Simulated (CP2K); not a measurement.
# CHClFGeN (SMILES N#[C][GeH]([F])[Cl]): GFN2-xTB, part 2 of 2

CP2K 2026.2. The steps go on from the part before.

### Step 3. The distorted shape

The input, molecule.xyz:

```xyz
6

N     -2.363995    -2.127723     0.338134
C     -1.871095    -1.088023     0.347534
Ge    -1.089995     0.657177     0.415134
F      1.896000     0.253800    -0.276600
Cl    -1.954695     1.827377    -1.116466
H     -1.209795     1.309677     1.783234
```

The input, qs.inp:

```
&GLOBAL
 PROJECT qs
 RUN_TYPE ENERGY
 PRINT_LEVEL MEDIUM
&END

&FORCE_EVAL
 METHOD QUICKSTEP
 &DFT
  &QS
   METHOD XTB
   EPS_DEFAULT 1.0E-10
   &XTB
    GFN_TYPE TBLITE
    &TBLITE
     METHOD GFN2
    &END
    CHECK_ATOMIC_CHARGES F
   &END
  &END
  &POISSON
   PERIODIC NONE
   POISSON_SOLVER ANALYTIC
  &END
  &SCF
   SCF_GUESS ATOMIC
   EPS_SCF 1.0E-07
   MAX_SCF 250
   ADDED_MOS 8
   EPS_DIIS 1.0E-04
   &DIAGONALIZATION
    ALGORITHM STANDARD
   &END
   &MIXING
    METHOD DIRECT_P_MIXING
    ALPHA 0.4
   &END
   &SMEAR ON
    METHOD FERMI_DIRAC
    ELECTRONIC_TEMPERATURE [K] 1000
   &END
  &END
  &PRINT
   &MOMENTS
    PERIODIC F
    REFERENCE COM
    MAX_MOMENT 1
   &END
   &MO ON
    ENERGIES T
    OCCUPATION_NUMBERS T
    NDIGITS 6
    &EACH
     QS_SCF 0
    &END
    ADD_LAST NUMERIC
   &END
   &HIRSHFELD OFF
   &END
  &END
 &END
 &SUBSYS
  &CELL
   ABC 20.3 20 18.9
   PERIODIC NONE
  &END
  &TOPOLOGY
   COORD_FILE_NAME molecule.xyz
   COORD_FILE_FORMAT XYZ
   &CENTER_COORDINATES
   &END
  &END
 &END
&END
```

The run is started by

```bash
$ OMP_NUM_THREADS=1 cp2k.psmp qs.inp > qs.out
```

Log:

```text
CP2K| version string:                                       CP2K version 2026.2
 CP2K| Input file name                                                    qs.inp

 GLOBAL| Basis set file name                                           BASIS_SET
 GLOBAL| Potential file name                                           POTENTIAL
 GLOBAL| Coordinate file name                                       molecule.xyz
 GLOBAL| Method name                                                        CP2K
 GLOBAL| Project name                                                         qs
 GLOBAL| Run type                                                         ENERGY
 GLOBAL| FFT library                                                       FFTW3
 GLOBAL| Diagonalization library                                       ScaLAPACK
 GLOBAL| Global print level                                               MEDIUM
 GLOBAL| Total number of message passing processes                             1
 GLOBAL| Number of threads for this process                                    1
 GLOBAL| CPU model name                                                  UNKNOWN

 CELL| Volume [angstrom^3]:                                          7673.400000
 CELL| Vector a [angstrom]:      20.300     0.000     0.000   |a| =    20.300000
 CELL| Vector b [angstrom]:       0.000    20.000     0.000   |b| =    20.000000
 CELL| Vector c [angstrom]:       0.000     0.000    18.900   |c| =    18.900000
 CELL| Angle (b,c), alpha [degree]:                                    90.000000
 CELL| Angle (a,c), beta  [degree]:                                    90.000000
 CELL| Angle (a,b), gamma [degree]:                                    90.000000
 CELL| Numerically orthorhombic:                                             YES
 CELL| Periodicity                                                          NONE

 GENERATE|  Preliminary Number of Bonds generated:                             0
 GENERATE|  Achieved consistency in connectivity generation.

                  #####   #####        #     #   #     #       #
                 #     # #     #      #    ##### #     #   # #####  ####
                 #     # #           #       #   ###   #       #   #    #
                 #     #  #####     #        #   #  #  #   #   #   ######
                 #   # #       #   #         #   #   # #   #   #   #
                 #    #  #     #  #          #   #  #  # # #   #    #   #
                  #### #  #####  #           #   ###   ##  #   #     ###

                                   GFN2-xTB
                                 Version 0.0

 xTB| Parameter file                                             xTB1_parameters
 xTB| Basis expansion STO-NG                                                   6
 xTB| Basis expansion STO-NG for Hydrogen                                      4
 xTB| Repulsive pair potential accuracy                               0.1000E-09
 xTB| Repulsive enhancement factor                                      0.000000
 xTB| Halogen interaction potential                                            T
 xTB| Halogen interaction potential cutoff radius                         20.000
 xTB| Nonbonded interactions                                                   F
 xTB| vdW potential type:                                              DFTD3(BJ)
 xTB| D3 Dispersion: Parameter                                         dftd3.dat
 xTB| Huckel constants ks kp kd                        1.850     2.250     2.000
 xTB| Huckel constants ksp k2sh                                  2.080     2.850
 xTB| Mataga-Nishimoto exponent                                            2.000
 xTB| Repulsion potential exponent                                         1.500
 xTB| Coordination number scaling kcn(s) kcn(p) kc     0.006    -0.003    -0.005
 xTB| Electronegativity scaling                                           -0.007
 xTB| Halogen potential scaling kxr kx2                          1.300     0.440
 xTB| SCC mixer:                                                       AUTO
 xTB| tblite accuracy:                                                 1.000E+00
 xTB| tblite SCC mixer damping:                                            0.400
 xTB| tblite SCC mixer iterations:                                           250
 xTB| tblite SCC mixer memory:                                               250
 xTB| tblite SCC mixer solver:                                         GVD
 xTB| tblite SCC mixer omega0:                                         1.000E-02
 xTB| tblite SCC mixer min weight:                                     1.000E+00
 xTB| tblite SCC mixer max weight:                                     1.000E+05
 xTB| tblite SCC mixer weight factor:                                  1.000E-02

 ATOMIC KIND INFORMATION

  1. Atomic kind: N                                     Number of atoms:       1

     Orbital Basis Set                                                 N _STO-4G

       Number of orbital shell sets:                                           2
       Number of orbital shells:                                               2
       Number of primitive Cartesian functions:                                8
       Number of Cartesian basis functions:                                    4
       Number of spherical basis functions:                                    4
       Norm type:                                                              3

     AE Potential information for                                       Nitrogen
       Gaussian exponent of the core charge distribution:               3.555556
       Electronic configuration (s p d ...):                       2   3   0   0

[... 147 lines left out ...]
  Step     Update method      Time    Convergence         Total energy    Change
[... 78 lines left out ...]
    78 TBLite/Diag 0.40E+00    0.0     0.00000031       -16.7065136877 -1.46E-13
    79 TBLite/Diag 0.40E+00    0.0     0.00000024       -16.7065136877 -4.26E-14
    80 TBLite/Diag 0.40E+00    0.0     0.00000006       -16.7065136877  0.00E+00

  *** SCF run converged in    80 steps ***

  Core Hamiltonian energy:                                    -16.86810719606186
  Repulsive potential energy:                                   0.11627864073678
  Electrostatic energy:                                         0.05078798522805
  Self-consistent dispersion energy:                           -0.00376065133082
  Non-self consistent dispersion energy:                        0.00000562936868
  Correction for halogen bonding:                               0.00000000000000
  Electronic entropic energy:                                  -0.00171809568702
  Fermi energy:                                                -0.39660910604128

  Total energy:                                               -16.70651368774618
  Total energy (extrapolated to T->0):                        -16.70565463990267

 MULLIKEN POPULATION ANALYSIS

  # Atom   Element   Kind        Atomic population                    Net charge
       1     N          1                 5.102185                     -0.102185
       2     C          2                 3.910778                      0.089222
       3     Ge         3                 3.689479                      0.310521
       4     F          4                 7.394331                     -0.394331
       5     Cl         5                 7.003490                     -0.003490
       6     H          6                 0.899738                      0.100262
 # Total charge                          28.000000                      0.000000

 TB_DIPOLE| Dipole type                                             non-periodic
 TB_DIPOLE| Ref. Point [Bohr]      17.54749908      20.11041810      17.17917929
 TB_DIPOLE| Moment [a.u.]          -2.12777595       0.66001469       0.78824834
 TB_DIPOLE| Moment [Debye]         -5.40826649       1.67758986       2.00352724
 TB_DIPOLE| Derivative [a.u.]       0.00000000       0.00000000       0.00000000

 MO| EIGENVALUES AND OCCUPATION NUMBERS
 MO|
 MO|  Index      Eigenvalue [a.u.]        Eigenvalue [eV]             Occupation
 MO|      1              -1.103049             -30.015486               2.000000
 MO|      2              -0.719503             -19.578666               2.000000
 MO|      3              -0.703375             -19.139820               2.000000
[... 27 lines of this table left out ...]
 MO|     31               0.959182              26.100658               0.000000
 MO| Sum:                                                              28.000000
 MO| E(Fermi):           -0.396609 a.u.        -10.792283 eV

 ENERGY| Total FORCE_EVAL ( QS ) energy [hartree]            -16.706513687746181

 MEMORY| Estimated peak process memory [MiB]                                 131

 -------------------------------------------------------------------------------
 ----                             MULTIGRID INFO                            ----
 -------------------------------------------------------------------------------
 total grid count     :          2450              cutoff [a.u.]            1.00

 -------------------------------------------------------------------------------
 -                                                                             -
 -                                T I M I N G                                  -
 -                                                                             -
 -------------------------------------------------------------------------------
 SUBROUTINE                       CALLS  ASD         SELF TIME        TOTAL TIME
                                MAXIMUM       AVERAGE  MAXIMUM  AVERAGE  MAXIMUM
 CP2K                                 1  1.0    0.003    0.003    0.159    0.159
 qs_energies                          1  2.0    0.000    0.000    0.149    0.149
 scf_env_do_scf                       1  3.0    0.000    0.000    0.145    0.145
 scf_env_do_scf_inner_loop           80  4.0    0.015    0.015    0.145    0.145
 qs_scf_new_mos                      80  5.0    0.001    0.001    0.101    0.101
 calculate_dm_sparse                 81  6.0    0.000    0.000    0.053    0.053
 cp_dbcsr_plus_fm_fm_t               81  7.0    0.001    0.001    0.053    0.053
 dbcsr_multiply_generic              81  8.0    0.003    0.003    0.040    0.040
 qs_ks_update_qs_env                 80  5.0    0.000    0.000    0.020    0.020
 make_m2s                           162  9.0    0.001    0.001    0.020    0.020
 rebuild_ks_matrix                   80  6.0    0.000    0.000    0.019    0.019
 build_tblite_ks_matrix              80  7.0    0.016    0.016    0.018    0.018
 copy_dbcsr_to_fm                   161  6.5    0.001    0.001    0.018    0.018
 qs_diis_b_step                      79  6.0    0.001    0.001    0.018    0.018
 eigensolver                         81  6.0    0.003    0.003    0.017    0.017
 -------------------------------------------------------------------------------

 -------------------------------------------------------------------------------
```

Run time: 0.4 s. Hardware: 1 thread of Arm Neoverse V1, shared host.

### Step 4. Results

What follows sums up all 2 parts.

Level: GFN2-xTB.

| quantity | value |
| --- | --- |
| first shape: total energy | -16.81575 Eh |
| first shape: dipole moment (from atomic charges alone) | 2.13 D |
| first shape: HOMO energy | -12.35 eV |
| first shape: LUMO energy | -7.66 eV |
| first shape: HOMO–LUMO gap | 4.68 eV |
| first shape: dispersion energy | -10.47 kJ/mol |
| distorted shape: total energy | -16.70651 Eh |
| distorted shape: dipole moment (from atomic charges alone) | 6.01 D |
| distorted shape: HOMO energy | -11.16 eV |
| distorted shape: LUMO energy | -10.48 eV |
| distorted shape: HOMO–LUMO gap | 0.68 eV |
| distorted shape: dispersion energy | -9.86 kJ/mol |
| energy change with the Ge3–F4 bond stretched from 1.718 to 3.092 Å | 2.973 eV |

One bond (distorted shape) is far stretched, which a spin-restricted single reference describes badly. With the Ge3–F4 bond stretched from 1.718 to 3.092 Å the energy rises by 2.97 eV (287 kJ/mol). The first shape isn't relaxed at this level, so the change isn't measured from a minimum. A restricted reference can't describe the breaking bond well at this length. The dipole (first shape) comes from point charges on the atoms alone, without atomic dipoles, so it is partial. The dipole (distorted shape) comes from point charges on the atoms alone, without atomic dipoles, so it is partial.
